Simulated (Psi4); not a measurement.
# wB97X-V/def2-SVP (core potential) run of C2H4Sn (SMILES [H][Sn]([H])([H])[C]#C)

Aim: the vertical ionisation energy of C2H4Sn at wB97X-V/def2-SVP (core potential), from 2 runs. 

The calculation is run with Psi4 1.11.

2 further runs of the same task are left out: 1 that didn't finish, 1 set aside as unsound or not needed.

**1. The structure to begin with**

C2H4Sn: 7 atoms, total charge 0, spin state singlet. As SMILES, `[H][Sn]([H])([H])[C]#C`. The shape comes from GFN2-xTB, which is rough for such elements, and wasn't checked as a minimum.

Bond lengths: Sn1–C2 2.060 Å, C2–C3 1.201 Å, C3–H4 1.053 Å, Sn1–H5 1.651 Å, Sn1–H6 1.651 Å, Sn1–H7 1.651 Å. Angles: Sn1–C2–C3 179.6°, C2–Sn1–H5 108.4°, C2–Sn1–H6 108.7°, C2–Sn1–H7 108.7°, C2–C3–H4 179.9°, H5–Sn1–H6 110.5°, H5–Sn1–H7 110.1°, H6–Sn1–H7 110.4°.

**2. The energy at wB97X-V/def2-SVP (core potential)**

The input, c2h4sn.in:

```
memory 1.6 GB

molecule {
  0 1
  Sn    -0.007330    -0.006120    -1.150470
  C     -0.001510     0.004980     0.909150
  C      0.009030     0.014060     2.110210
  H      0.020010     0.019930     3.162790
  H      1.557680    -0.008800    -1.676400
  H     -0.793740     1.343520    -1.685320
  H     -0.784140    -1.367570    -1.669960
  units angstrom
  symmetry c1
  no_reorient
  no_com
}

set basis def2-SVP
set puream true
set e_convergence 1e-09
set d_convergence 1e-08
set scf_type pk
set dft_radial_points 99
set dft_spherical_points 590

energy('wb97x-v')
print_variables()
```

On the command line:

```bash
$ psi4 -i c2h4sn.in -o c2h4sn.out -n 1
```

c2h4sn.out, cut to the lines that bear on the results:

```text
[...]
    !!!  WARNING: ECP capability is in beta. Please check occupations closely.  !!!
[...]
  Running in c1 symmetry.
[...]
  Nuclear repulsion =  105.845549791734229
[...]
  Multiplicity = 1
[...]
  Nalpha       = 19
  Nbeta        = 19
[...]
    Number of basis functions: 74
[...]
   @RKS iter   1:  -292.61228895019593   -1.99326e+00   5.33701e-03 DIIS/ADIIS
[...]
   @RKS iter  10:  -292.70268732365292   -2.33058e-12   3.12314e-09 DIIS
[...]
    Orbital Energies [Eh]
    ---------------------
    Doubly Occupied:
       1A    -10.282643     2A    -10.273122     3A     -5.215601
       4A     -3.564053     5A     -3.562159     6A     -3.562146
       7A     -1.152467     8A     -1.149871     9A     -1.149855
      10A     -1.143905    11A     -1.143888    12A     -0.862933
      13A     -0.682667    14A     -0.633445    15A     -0.474962
      16A     -0.443524    17A     -0.443144    18A     -0.383601
      19A     -0.383514
[...]
  @RKS Final Energy:  -292.70268732365292
   => Energetics <=
    Nuclear Repulsion Energy =            105.8455497917342285
    One-Electron Energy =                -690.8538314370626949
    Two-Electron Energy =                 312.8069000297373918
    DFT Exchange-Correlation Energy =     -20.6483342741943048
    Empirical Dispersion Energy =           0.0000000000000000
    VV10 Nonlocal Energy =                  0.1470285661324616
    Total Energy =                       -292.7026873236529241
[...]
 Multipole Moments:
 ------------------------------------------------------------------------------------
     Multipole            Electronic (a.u.)      Nuclear  (a.u.)        Total (a.u.)
 ------------------------------------------------------------------------------------
 L = 1.  Multiply by 2.5417464519 to convert [e a0] to [Debye]
 Dipole X            :          0.2206967           -0.2198318            0.0008649
 Dipole Y            :          0.0657218           -0.0629657            0.0027561
 Dipole Z            :         17.0464744          -17.1267202           -0.0802457
 Magnitude           :                                                    0.0802977
[...]
```

Run time: 71 s. Hardware: 1 thread of Intel Xeon Platinum 8488C (Sapphire Rapids), shared host; peak memory 1 GiB.

**3. The doublet cation at the same level**

The input, calc.dat:

```
memory 1.6 GB

molecule molecule1 {
  1 2
  Sn    -0.007330    -0.006120    -1.150470
  C     -0.001510     0.004980     0.909150
  C      0.009030     0.014060     2.110210
  H      0.020010     0.019930     3.162790
  H      1.557680    -0.008800    -1.676400
  H     -0.793740     1.343520    -1.685320
  H     -0.784140    -1.367570    -1.669960
  symmetry c1
}

set {
  basis def2-SVP
  reference uks
  puream true
  e_convergence 1e-09
  d_convergence 1e-08
  scf_type pk
  dft_radial_points 99
  dft_spherical_points 590
  maxiter 200
}

energy('wb97x-v')
print_variables()
```

On the command line:

```bash
$ psi4 -n 1 calc.dat calc.out
```

calc.out, cut to the lines that bear on the results:

```text
[...]
    !!!  WARNING: ECP capability is in beta. Please check occupations closely.  !!!
[...]
  Running in c1 symmetry.
[...]
  Nuclear repulsion =  105.845549791734214
[...]
  Multiplicity = 2
[...]
  Nalpha       = 19
  Nbeta        = 18
[...]
    Number of basis functions: 74
[...]
   @UKS iter   1:  -292.16420077182511   -1.61788e+00   5.76610e-03 ADIIS/DIIS
[...]
   @UKS iter  55:  -292.31578759308252   -1.78602e-10   6.05566e-09 DIIS
[...]
   @S^2 Observed:                7.547398291E-01
[...]
    Orbital Energies [Eh]
    ---------------------
    Alpha Occupied:
       1A    -10.608562     2A    -10.591902     3A     -5.416411
       4A     -3.767620     5A     -3.762366     6A     -3.760494
       7A     -1.356859     8A     -1.351476     9A     -1.349311
      10A     -1.343381    11A     -1.343336    12A     -1.197220
      13A     -0.939850    14A     -0.880377    15A     -0.728025
      16A     -0.716934    17A     -0.698852    18A     -0.625139
      19A     -0.611660
    Alpha Virtual:
      20A     -0.170199    21A     -0.150618    22A     -0.084475
      23A     -0.041967    24A     -0.028628    25A     -0.023297
[...]
  @UKS Final Energy:  -292.31578759308252
   => Energetics <=
    Nuclear Repulsion Energy =            105.8455497917342143
    One-Electron Energy =                -681.8963780518120075
    Two-Electron Energy =                 304.0990453454629119
    DFT Exchange-Correlation Energy =     -20.5084653573375419
    Empirical Dispersion Energy =           0.0000000000000000
    VV10 Nonlocal Energy =                  0.1444606788699046
    Total Energy =                       -292.3157875930825185
[...]
 Multipole Moments:
 ------------------------------------------------------------------------------------
     Multipole            Electronic (a.u.)      Nuclear  (a.u.)        Total (a.u.)
 ------------------------------------------------------------------------------------
 L = 1.  Multiply by 2.5417464519 to convert [e a0] to [Debye]
 Dipole X            :         -0.0850602            0.1630827            0.0780225
 Dipole Y            :         -0.2397264            0.1886472           -0.0510792
 Dipole Z            :        -30.6606084           33.1602022            2.4995937
 Magnitude           :                                                    2.5013327
[...]
```

Run time: 6 min. Hardware: 1 thread of Intel Xeon Platinum 8488C (Sapphire Rapids), shared host; peak memory 1 GiB.

**4. Outcome**

Level: wB97X-V/def2-SVP (core potential).

| quantity | value |
| --- | --- |
| singlet C2H4Sn: total energy | -292.70269 Eh |
| singlet C2H4Sn: dipole moment | 0.20 D |
| singlet C2H4Sn: HOMO energy | -10.44 eV |
| singlet C2H4Sn: LUMO energy | 2.55 eV |
| singlet C2H4Sn: HOMO–LUMO gap | 12.99 eV |
| doublet cation: total energy | -292.31579 Eh |
| doublet cation: HOMO energy (highest over α and β) | -16.51 eV |
| doublet cation: LUMO energy (lowest over α and β) | -10.63 eV |
| doublet cation: ⟨S²⟩ | 0.755 |
| vertical ionisation energy (to the doublet cation) | 10.528 eV |

The vertical ionisation energy comes to 10.53 eV (243 kcal/mol). The negative HOMO energy of the first species, 10.44 eV, lies 0.09 eV below that difference.
